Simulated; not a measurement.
# Ir2Ru: one candidate of a structure search

The task: take a trial cell of Ir2Ru to zero force and stress.

Program: an electronic-structure code. Level of theory: DFT PBE, scalar-relativistic, plane waves, PAW. These are calculated values, not measurements.

2 further runs of the same task are left out: 1 that didn't finish, 1 set aside as unsound or not needed.

## (1) The system as given

The structure is hexagonal, space group P-6m2 (No. 187). Conventional cell: a = 2.574 Å, b = 2.574 Å, c = 14.565 Å, α = 90.00°, β = 90.00°, γ = 120.00°. Ru (site symmetry 3m) is surrounded by 6 Ru at 2.57 Å and 6 Ir at 2.85 Å. Around Ir (site symmetry -6m2) lie 12 Ir at 2.57 to 2.85 Å. Around Ir (site symmetry 3m) lie 9 Ir at 2.57 to 2.85 Å and 3 Ru at 2.85 Å. Ir (site symmetry -6m2) has 6 Ir at 2.57 Å and 6 Ru at 2.85 Å as nearest neighbours.

Coordinates:

```xyz
6
Lattice="2.5745 0.0000 0.0000 -1.2872 2.2296 0.0000 0.0000 0.0000 14.5652" Properties=species:S:1:pos:R:3 pbc="T T T"
Ru    0.0000    1.4864    9.7101
Ru    0.0000    1.4864    4.8551
Ir    0.0000    1.4864    0.0000
Ir    1.2872    0.7432   12.1377
Ir    1.2872    0.7432    2.4275
Ir    1.2872    0.7432    7.2826
```

The start is an ordering of an alloy on its end members' structure types: elements ordered on the sites of the Cd type, Ru/Ir on Cd (P-6m2, No. 187).

## (2) The guess as it stands, on a coarse mesh

Contents of input.yaml:

```yaml
crystal:
  lattice:
    - [2.57449803, 0.0, 0.0]
    - [-1.28724901, 2.22958069, 0.0]
    - [0.0, 0.0, 14.56521705]
  atoms:
    - { symbol: Ru, position: [0.33333333, 0.66666667, 0.66666667] }
    - { symbol: Ru, position: [0.33333333, 0.66666667, 0.33333333] }
    - { symbol: Ir, position: [0.33333333, 0.66666667, 0.0] }
    - { symbol: Ir, position: [0.66666667, 0.33333333, 0.83333333] }
    - { symbol: Ir, position: [0.66666667, 0.33333333, 0.16666667] }
    - { symbol: Ir, position: [0.66666667, 0.33333333, 0.5] }
basis:
  ecutwfc: 420
kpoints:
  mp_grid: { grid: [6, 6, 2] }
hamiltonian:
  xc: pbe
scf:
  occupations: { method: gaussian, width: 0.1 }
  lower_state_search: "off"
output:
  forces: true
  stress: true
  eigenvalues: true
```

On the command line:

```sh
$ dft run input.yaml --threads 1 --pin off --max-ram 2560MiB --backend cpu --events-out ev --progress --plain --runs-dir out
```

What it wrote, shortened:

```text
[...]
SCF converged after 8 iterations
Free energy (F): -59496.139433 eV
[...]
E sigma→0 (E₀):  -59496.119054 eV
Entropy (-TS):   -0.040760 eV (-6.793 meV/atom)
Fermi energy:    25.045033 eV
[...]
--- Forces (eV/Å), atoms counted from 1 ---
  atom   1  Ru    -0.00000000    -0.00000000    -0.00401905
  atom   2  Ru    -0.00000000    -0.00000000     0.00401905
  atom   3  Ir     0.00000000    -0.00000000     0.00000000
  atom   4  Ir    -0.00000000     0.00000000    -0.50263381
  atom   5  Ir    -0.00000000     0.00000000     0.50263381
  atom   6  Ir    -0.00000000     0.00000000    -0.00000000
[...]
--- Stress (GPa, compression-positive) ---
       43.601758      -0.000000      -0.000000
       -0.000000      43.601758       0.000000
       -0.000000       0.000000     -22.165275
  P = ⅓ Tr σ = 21.6794 GPa (216.794 kbar)
--- Band table (eV; the first three rows and the last of 14) ---
[...]
```

It took 10 s on 1 thread of Intel Xeon at 2.50GHz (Skylake/Cascade Lake), shared host; peak memory 0.36 GiB.

From the probe: pressure 21.7 GPa, largest force 0.50 eV/Å, gap on this mesh none (metal). A cheap, loose relaxation comes first.

(Continued in part 2 of 4.)
